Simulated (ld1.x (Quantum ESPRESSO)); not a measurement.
**Pseudopotential generation for In: PAW, PBE**

Aim: build the potential from the settings below, then test how well it stands in for the atom: other configurations, scattering, ghost states and the plane-wave cutoff that it needs.

The numbers are computed with ld1.x (Quantum ESPRESSO) 7.5 (PBE, scalar-relativistic, spin-unpolarised reference atom).

### Step 1. The atom and the settings

Typed settings, in words:

```json
{"element": "indium (In, Z = 49)", "type": "PAW", "frozen core": "[Ar] 3d10", "valence charge": "21", "reference configuration": "4s2 4p6 4d10 5s2 5p1", "partial waves": "4s (bound): rcut 1.10, rcutus 1.20 bohr; 5s (bound): rcut 1.10, rcutus 1.20 bohr; 4p (bound): rcut 1.50, rcutus 1.60 bohr; 5p (bound): rcut 1.50, rcutus 1.60 bohr; 4d (bound): rcut 1.10, rcutus 1.20 bohr; 4d channel at -0.4 Ry: rcut 1.10, rcutus 1.20 bohr", "local potential": "all-electron potential smoothed inside 1.45 bohr (lloc = -2)", "core correction": "Bessel-smoothed model core, default radius (core density twice the valence density)", "augmentation charge": "BESSEL, radius 0.95 bohr"}
```

The nodes and maxima of the atom's own shells, from an earlier all-electron run, set the scale for the radii.

All-electron outer shells of the reference configuration (PBE, scalar-relativistic, ld1.x):

```csv
shell,level (eV),outermost node (bohr),outermost maximum (bohr)
3p,-649.14,0.14,0.31
3d,-432.71,–,0.26
4s,-119.66,0.41,0.77
4p,-78.13,0.42,0.82
4d,-18.62,0.40,0.94
5s,-8.21,1.02,2.16
5p,-2.52,1.14,2.85
```

### Step 2. The generation run

In.in reads:

```
 &input
   title='In', zed=49., rel=1, dft='PBE', iswitch=3,
   config='[Kr] 4d10 5s2 5p1',
   nld=3, rlderiv=1.75, eminld=-11.0, emaxld=5.0, deld=0.04
 /
 &inputp
   pseudotype=3, lpaw=.true., tm=.true., lloc=-2, rcloc=1.45,
   nlcc=.true., new_core_ps=.true.,
   which_augfun='BESSEL', rmatch_augfun=0.95,
   file_pseudopw='In.UPF', file_wfcaegen='ae.wfc', file_wfcncgen='nc.wfc', file_beta='beta', file_chi='chi', file_wfcusgen='us.wfc'
 /
6
4S  1  0   2.00   0.00  1.10  1.20  0.0
5S  2  0   2.00   0.00  1.10  1.20  0.0
4P  2  1   6.00   0.00  1.50  1.60  0.0
5P  3  1   1.00   0.00  1.50  1.60  0.0
4D  3  2  10.00   0.00  1.10  1.20  0.0
4D  3  2   0.00  -0.40  1.10  1.20  0.0
 &test
   configts(1)='4s2 4p6 4d10 5s2 5p1'
 /
```

Started as:

```console
$ ld1.x < In.in > In.out
```

What the program wrote to In.out (without the banner and most projector matrices):

```text
     Program LD1 v.7.5
     --------------------------- All-electron run ----------------------------

     In
     scalar relativistic calculation

     atomic number is 49.00
     dft =PBE   lsd =0 sic =0 latt =0  beta=0.20 tr2=1.0E-14
     Exchange-correlation= PBE
                           (   1   4   3   4   0   0   0)
     mesh =1241 r(mesh) = 100.30140 a.u. xmin = -7.00 dx = 0.01250
     1 Ry =  13.60569312 eV, c = 137.03599908

     n l     nl                  e(Ry)          e(Ha)          e(eV)
     1 0     1S 1( 2.00)     -2039.9100     -1019.9550    -27754.3892
     2 0     2S 1( 2.00)      -305.4337      -152.7169     -4155.6374
     2 1     2P 1( 6.00)      -274.1375      -137.0687     -3729.8300
     3 0     3S 1( 2.00)       -57.9587       -28.9793      -788.5681
     3 1     3P 1( 6.00)       -47.7106       -23.8553      -649.1352
     4 0     4S 1( 2.00)        -8.7948        -4.3974      -119.6592
     4 1     4P 1( 6.00)        -5.7424        -2.8712       -78.1300
     3 2     3D 1(10.00)       -31.8038       -15.9019      -432.7123
     4 2     4D 1(10.00)        -1.3688        -0.6844       -18.6233
     5 0     5S 1( 2.00)        -0.6035        -0.3017        -8.2110
     5 1     5P 1( 1.00)        -0.1851        -0.0926        -2.5185

     final scf error:  6.5E-15 reached in  26 iterations

     Etot =  -11763.278081 Ry,   -5881.639040 Ha, -160047.551690 eV

     Ekin =   12261.098761 Ry,    6130.549381 Ha,  166820.747093 eV
     Encl =  -28443.021702 Ry,  -14221.510851 Ha, -386987.024767 eV
     Eh   =    4737.642377 Ry,    2368.821188 Ha,   64458.908302 eV
     Exc  =    -318.997517 Ry,    -159.498758 Ha,   -4340.182318 eV

     normalization and overlap integrals

     s(1S/1S) =  1.000000  <r> =   0.0297  <r2> =    0.0012  r(max) =   0.0192
     s(2S/2S) =  1.000000  <r> =   0.1285  <r2> =    0.0195  r(max) =   0.1090
     s(2P/2P) =  1.000000  <r> =   0.1122  <r2> =    0.0154  r(max) =   0.0870
     s(3S/3S) =  1.000000  <r> =   0.3486  <r2> =    0.1390  r(max) =   0.3153
     s(3P/3P) =  1.000000  <r> =   0.3471  <r2> =    0.1399  r(max) =   0.3075
     s(4S/4S) =  1.000000  <r> =   0.8480  <r2> =    0.8143  r(max) =   0.7658
     s(4P/4P) =  1.000000  <r> =   0.9218  <r2> =    0.9725  r(max) =   0.8152
     s(3D/3D) =  1.000000  <r> =   0.3243  <r2> =    0.1250  r(max) =   0.2581
     s(4D/4D) =  1.000000  <r> =   1.1828  <r2> =    1.6828  r(max) =   0.9354
     s(5S/5S) =  1.000000  <r> =   2.6097  <r2> =    7.8334  r(max) =   2.1612
     s(5P/5P) =  1.000000  <r> =   3.7447  <r2> =   16.6771  r(max) =   2.8453

     ------------------------ End of All-electron run ------------------------

     --------------------- Generating PAW atomic setup --------------------

      Generating local potential from pseudized AE potential:
      Matching radius rcloc =   1.4500
      Enforcing V''(0)=0 (lloc=-2)

      Local pseudo, rcloc= 1.467 Estimated cut-off energy=    15.03 Ry

      Computing core charge for nlcc:

       r > 0.55 : true rho core
      Core charge pseudized with two Bessel functions
      Integrated core pseudo-charge :  18.01
      Wfc-us  4S rcutus= 1.201  Estimated cut-off energy=    36.89 Ry
      Wfc-us  5S rcutus= 1.201  Estimated cut-off energy=    70.53 Ry
      Wfc-us  4P rcutus= 1.581  Estimated cut-off energy=    34.70 Ry
      Wfc-us  5P rcutus= 1.581  Estimated cut-off energy=    64.77 Ry
      Wfc-us  4D rcutus= 1.201  Estimated cut-off energy=    79.32 Ry
      Wfc-us  4D rcutus= 1.201  Estimated cut-off energy=    82.26 Ry

     Required augmentation: BESSEL   radius:    0.950000
     Suggested rho cutoff for augmentation: 107.95 Ry

     Estimated PAW energy = -658.185311 Ryd

     The PAW screened D coefficients
     1.23047     0.50815     0.00000     0.00000     0.00000     0.00000
     0.50815     0.10173     0.00000     0.00000     0.00000     0.00000
     0.00000     0.00000    -4.18499    -0.43231     0.00000     0.00000
     0.00000     0.00000    -0.43231    -0.82642     0.00000     0.00000
     0.00000     0.00000     0.00000     0.00000    -3.52269    -2.36275
     0.00000     0.00000     0.00000     0.00000    -2.36275    -1.58433

     The PAW descreened D coefficients (US)
    -6.75331    -2.12555     0.00000     0.00000     0.00000     0.00000
    -2.12555    -0.80034     0.00000     0.00000     0.00000     0.00000
     0.00000     0.00000    -0.90661    -2.22850     0.00000     0.00000
     0.00000     0.00000    -2.22850    -2.36281     0.00000     0.00000
     0.00000     0.00000     0.00000     0.00000    -3.26078    -2.15739
     0.00000     0.00000     0.00000     0.00000    -2.15739    -1.42640

     ------------------- End of pseudopotential generation -------------------

     [... the all-electron block is printed once more ...]


     Computing logarithmic derivative in   1.75848
     Computing logarithmic derivative in   1.75848
     Computing the partial wave expansion
     R is outside the sphere for l=    0 j= 0.00
     R is outside the sphere for l=    0 j= 0.00
     R is outside the sphere for l=    1 j= 0.00
     R is outside the sphere for l=    1 j= 0.00
     R is outside the sphere for l=    2 j= 0.00
     R is outside the sphere for l=    2 j= 0.00

     ---------------------- Testing the pseudopotential ----------------------

     In
     scalar relativistic calculation

     atomic number is 49.00   valence charge is 21.00
     dft = SLA  PW   PBX  PBC   lsd =0 sic =0 latt =0  beta=0.20 tr2=1.0E-14
     mesh =1241 r(mesh) = 100.30140 xmin = -7.00 dx = 0.01250

     n l     nl             e AE (Ry)        e PS (Ry)    De AE-PS (Ry)
     1 0     4S   1( 2.00)       -8.79479       -8.79468       -0.00011
     2 1     4P   1( 6.00)       -5.74245       -5.74231       -0.00014
     3 2     4D   1(10.00)       -1.36879       -1.36871       -0.00008
     2 0     5S   1( 2.00)       -0.60349       -0.60347       -0.00002
     3 1     5P   1( 1.00)       -0.18511       -0.18510       -0.00000

     eps = 8.6E-15  iter =  9

     Etot =  -11763.278081 Ry,   -5881.639040 Ha, -160047.551690 eV
     Etotps =  -658.185387 Ry,    -329.092693 Ha,   -8955.068389 eV

     Ekin =     500.035972 Ry,     250.017986 Ha,    6803.335989 eV
     Encl =   -1163.527000 Ry,    -581.763500 Ha,  -15830.591303 eV
     Ehrt =     324.303774 Ry,     162.151887 Ha,    4412.377634 eV
     Ecxc =    -318.998133 Ry,    -159.499067 Ha,   -4340.190709 eV
     (Ecc =     -93.943498 Ry,     -46.971749 Ha,   -1278.166406 eV)

     ---------------------- End of pseudopotential test ----------------------
```

Wall time 2.1 s (1 thread of Neoverse-V1, shared host). (Generation and the later configuration tests together.)

All-electron and pseudo partial waves u(r) = r·R(r), from the program's wave files:

```csv
r (bohr),5p AE,5p PS,4s AE,4s PS
0.080,0.0837,0.0223,0.4631,0.3497
0.160,-0.0536,0.0856,-0.1198,0.6801
0.240,-0.1349,0.1799,-0.6845,0.9736
0.320,-0.1010,0.2900,-0.5770,1.2159
0.400,-0.0084,0.3988,-0.0950,1.3970
0.480,0.0897,0.4897,0.4406,1.5121
0.560,0.1649,0.5495,0.8655,1.5619
0.640,0.2078,0.5698,1.1335,1.5514
0.720,0.2193,0.5490,1.2569,1.4903
0.800,0.2048,0.4909,1.2692,1.3904
0.880,0.1712,0.4044,1.2079,1.2649
0.960,0.1250,0.3007,1.1036,1.1265
1.040,0.0713,0.1917,0.9793,0.9861
1.120,0.0141,0.0873,0.8506,0.8514
1.200,-0.0436,-0.0058,0.7268,0.7268
1.280,-0.1001,-0.0845,0.6132,0.6132
1.360,-0.1539,-0.1495,0.5123,0.5123
1.440,-0.2044,-0.2038,0.4246,0.4246
1.520,-0.2510,-0.2510,0.3496,0.3496
1.600,-0.2937,-0.2937,0.2864,0.2864
1.680,-0.3323,-0.3323,0.2336,0.2336
1.760,-0.3670,-0.3670,0.1899,0.1899
1.840,-0.3979,-0.3979,0.1538,0.1538
1.920,-0.4252,-0.4252,0.1243,0.1243
2.000,-0.4492,-0.4492,0.1002,0.1002
2.080,-0.4701,-0.4701,0.0806,0.0806
```

(Continued in part 2 of 2.)
